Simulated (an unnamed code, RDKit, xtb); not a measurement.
# Isomers of C4H9F2OS+, a sample narrowed down, part 2 of 2

Which of a sample of isomers of C4H9F2OS+ (charge +1) is the most stable in the gas at 298.15 K, and what are its properties? The sample is small against all isomers, and the most stable one of this formula need not be in it.

xtb, the unnamed code and PySCF; isolated molecules. The steps go on from the part before.

### Step 10. c519c at MP2/def2-TZVPP

input.yaml reads:

```yaml
crystal:
  periodic: [false, false, false]
  atoms:
    - {symbol: C, position_ang: [-1.038891, -0.983206, 0.273212]}
    - {symbol: C, position_ang: [0.766961, -2.226874, -1.559384]}
    - {symbol: C, position_ang: [-1.486320, -0.768752, -2.641904]}
    - {symbol: C, position_ang: [-0.270697, 1.297674, -2.453445]}
    - {symbol: F, position_ang: [-1.406683, 1.784920, -1.940777]}
    - {symbol: F, position_ang: [0.591593, 1.116771, -1.420982]}
    - {symbol: O, position_ang: [-0.493251, 0.078108, -3.079571]}
    - {symbol: S, position_ang: [-1.005070, -1.967982, -1.255298]}
    - {symbol: H, position_ang: [-0.695935, -1.650241, 1.076971]}
    - {symbol: H, position_ang: [-2.087964, -0.708682, 0.452124]}
    - {symbol: H, position_ang: [-0.397245, -0.098676, 0.183741]}
    - {symbol: H, position_ang: [0.856860, -2.755592, -2.518377]}
    - {symbol: H, position_ang: [1.134803, -2.868331, -0.746574]}
    - {symbol: H, position_ang: [1.287370, -1.261445, -1.582525]}
    - {symbol: H, position_ang: [-1.741569, -1.450356, -3.464916]}
    - {symbol: H, position_ang: [-2.387231, -0.260992, -2.265196]}
    - {symbol: H, position_ang: [0.169032, 1.986282, -3.188674]}
basis:
  gaussian: {orbitals: def2-TZVPP}
total_charge: 1
correlation: {method: mp2, frozen_orbitals: {O: 1, H: 0, F: 1, S: 5, C: 1}}
```

The run is started by

```console
dft run input.yaml --threads 4 --pin off --max-ram 7830MiB --events-out events.jsonl --progress --plain --runs-dir runs
```

Log:

```text
Warning: RAYON_NUM_THREADS=4 ignored (pool sized by the plan → 4); use --threads N
Functional definition: HF
  name "HF"
  exchange = exact_x
  correlation = 0
2328 factors; integrals over basis functions are off by at most 1.1e-3 eV
mean field evaluation 1: about -22521.7700 eV, gradient 5.8e1 eV
mean field evaluation 2: about -22522.2310 eV, gradient 5.8e1 eV
mean field evaluation 4: about -22528.9220 eV, gradient 5.1e0 eV
mean field evaluation 8: about -22529.0298 eV, gradient 4.3e-1 eV
mean field evaluation 16: about -22529.0304 eV, gradient 9.4e-7 eV
mean field -22529.03044206 eV, -827.9265980203 hartree, gradient 9.4e-7 eV, S^2 0.000000; 0 other end points of the search recorded, 0 dependent functions left out
12 core orbitals not correlated: weight in the atoms' cores, before any rotation towards them, 1.000 or more for the frozen orbitals, at most 0.000 for the correlated occupied ones
reference -22529.03044206 eV, -827.9265980203 hartree; 25, 25 occupied and 348, 348 virtual orbitals, 2328 factors
second order -43.14361368 eV of doubles, -0.00000000 eV of singles
Total energy: -22572.17405574 eV, -829.5120965793 hartree
```

It took 16 s on 4 threads of Arm Neoverse V1, shared host; peak memory 1.6 GiB.

### Step 11. c922c at CCSD(T)/def2-SVP

input.yaml reads:

```yaml
crystal:
  periodic: [false, false, false]
  atoms:
    - {symbol: C, position_ang: [1.764452, -1.890262, -0.933945]}
    - {symbol: C, position_ang: [0.238548, -1.628156, 0.863274]}
    - {symbol: C, position_ang: [-2.563153, -0.473106, 1.167006]}
    - {symbol: C, position_ang: [-0.286906, 1.208583, 1.335995]}
    - {symbol: F, position_ang: [-3.235428, 0.685280, 1.255875]}
    - {symbol: F, position_ang: [-0.251033, 0.772452, 2.611699]}
    - {symbol: O, position_ang: [1.459939, -1.424651, 0.393491]}
    - {symbol: S, position_ang: [-0.974107, -0.120380, 0.238484]}
    - {symbol: H, position_ang: [1.217019, -1.294645, -1.683101]}
    - {symbol: H, position_ang: [2.843079, -1.752553, -1.069349]}
    - {symbol: H, position_ang: [1.506635, -2.956431, -1.032780]}
    - {symbol: H, position_ang: [-0.302726, -2.513476, 0.487665]}
    - {symbol: H, position_ang: [0.193946, -1.500944, 1.952721]}
    - {symbol: H, position_ang: [-2.301027, -0.855898, 2.165865]}
    - {symbol: H, position_ang: [-3.108216, -1.214882, 0.561943]}
    - {symbol: H, position_ang: [0.724406, 1.414572, 0.950403]}
    - {symbol: H, position_ang: [-0.957603, 2.074678, 1.225822]}
basis:
  gaussian: {orbitals: def2-SVP}
total_charge: 1
correlation: {method: ccsd_t, frozen_orbitals: {O: 1, H: 0, F: 1, S: 5, C: 1}}
```

The run is started by

```console
dft run input.yaml --threads 4 --pin off --max-ram 7830MiB --events-out events.jsonl --progress --plain --runs-dir runs
```

Log, shortened:

```text
Warning: RAYON_NUM_THREADS=4 ignored (pool sized by the plan → 4); use --threads N
Functional definition: HF
  name "HF"
[...]
1600 factors; integrals over basis functions are off by at most 1.4e-3 eV
[...]
mean field -22509.35360235 eV, -827.2034874985 hartree, gradient 2.2e-6 eV, S^2 0.000000; 0 other end points of the search recorded, 0 dependent functions left out
12 core orbitals not correlated: weight in the atoms' cores, before any rotation towards them, 1.000 or more for the frozen orbitals, at most 0.000 for the correlated occupied ones
reference -22509.35360235 eV, -827.2034874985 hartree; 25, 25 occupied and 124, 124 virtual orbitals, 1600 factors
second order -33.73762633 eV of doubles, -0.00000000 eV of singles
cycle   1  -34.63387769 eV  change   -9.0e-1 eV  update   1.4e-1
[...]
cycle  10  -35.71757666 eV  change   -4.6e-5 eV  update   2.8e-5
perturbative correction -0.98893338 eV, -0.0363426314 hartree
Total energy: -22546.06011239 eV, -828.5524268618 hartree
```

It took 89 s on 4 threads of Arm Neoverse V1, shared host; peak memory 1.8 GiB.

### Step 12. The ranking

Energies in kcal/mol from c519c; G adds the thermal terms to the CCSD(T)/def2-SVP + MP2/def2-TZVPP - MP2/def2-SVP energy. The columns left of the relaxed level are at the tight-binding geometries.

| label | SMILES | spin | GFN2-xTB | HF/STO-3G | r2SCAN-D4/def2-SVP | B3LYP/def2-SVP | HF/def2-SVP | MP2/def2-SVP | CCSD(T)/def2-SVP + MP2/def2-TZVPP - MP2/def2-SVP | G | share at equilibrium | T1 |
| --- | --- | --- | --- | --- | --- | --- | --- | --- | --- | --- | --- | --- |
| c519c | C[S+](C)COC(F)F | singlet | 0.0 | 0.0 | 0.0 | 0.0 | 0.0 | 0.0 | 0.0 | 0.0 | 100.0 % | 0.011 |
| c290c | C[S+](C)(=O)CC(F)F | singlet | 25.0 | 166.0 | 37.6 | 40.6 | 48.5 | 39.8 | 21.1 | 21.2 | < 0.1 % | 0.014 |
| c922c | COC[S+](CF)CF | singlet | 27.3 | 27.6 | 35.7 | 34.1 | 39.1 | 39.5 | 35.4 | 33.8 | < 0.1 % | 0.013 |

Lowest found: c519c, `C[S+](C)COC(F)F`, a singlet. Bond lengths: C4–F5 1.338 Å, C4–F6 1.357 Å, C3–O7 1.377 Å, C4–O7 1.389 Å, C1–S8 1.819 Å, C2–S8 1.816 Å, C3–S8 1.895 Å, C1–H9 1.099 Å, C1–H10 1.099 Å, C1–H11 1.096 Å, C2–H12 1.099 Å, C2–H13 1.099 Å, C2–H14 1.097 Å, C3–H15 1.099 Å, C3–H16 1.101 Å, C4–H17 1.099 Å. Some angles: F5–C4–F6 107.2°, F5–C4–O7 110.9°, F6–C4–O7 109.1°, C3–O7–C4 120.8°, O7–C3–S8 116.0°, C1–S8–C2 103.7°, C1–S8–C3 105.5°, C2–S8–C3 102.4°, F5–C4–H17 111.6°, F6–C4–H17 109.8°.

```xyz
17

C    -1.0389   -0.9832    0.2732
C     0.7670   -2.2269   -1.5594
C    -1.4863   -0.7688   -2.6419
C    -0.2707    1.2977   -2.4534
F    -1.4067    1.7849   -1.9408
F     0.5916    1.1168   -1.4210
O    -0.4933    0.0781   -3.0796
S    -1.0051   -1.9680   -1.2553
H    -0.6959   -1.6502    1.0770
H    -2.0880   -0.7087    0.4521
H    -0.3972   -0.0987    0.1837
H     0.8569   -2.7556   -2.5184
H     1.1348   -2.8683   -0.7466
H     1.2874   -1.2614   -1.5825
H    -1.7416   -1.4504   -3.4649
H    -2.3872   -0.2610   -2.2652
H     0.1690    1.9863   -3.1887
```

### Step 13. Summary of results

What follows sums up all 2 parts.

```
                                 quantity                                                                    value
                   lowest structure found                                                 C[S+](C)COC(F)F, singlet
                            next finalist                   C[S+](C)(=O)CC(F)F, singlet, 21.2 kcal/mol higher in G
share at equilibrium, among the finalists                                                                  100.0 %
                                   funnel  15 starts, 14 minima at GFN2-xTB, 8 screening runs, 3 relaxed, 3 ranked
```

In words: The lowest structure found is `C[S+](C)COC(F)F`. Among the finalists first place is clear (21.2 kcal/mol); structures outside the list aren't covered. GFN2-xTB, HF/STO-3G, r2SCAN-D4/def2-SVP, B3LYP/def2-SVP, HF/def2-SVP and MP2/def2-SVP already put its bonding pattern lowest among the structures in one piece. 3 minima inside the window were never screened. The search is not exhaustive (a finite list of starts, one conformer a finalist), so a lower isomer can't be ruled out. Only 4 drawn patterns were tried, so whole families of isomers are missing, and the result ranks this sample alone.
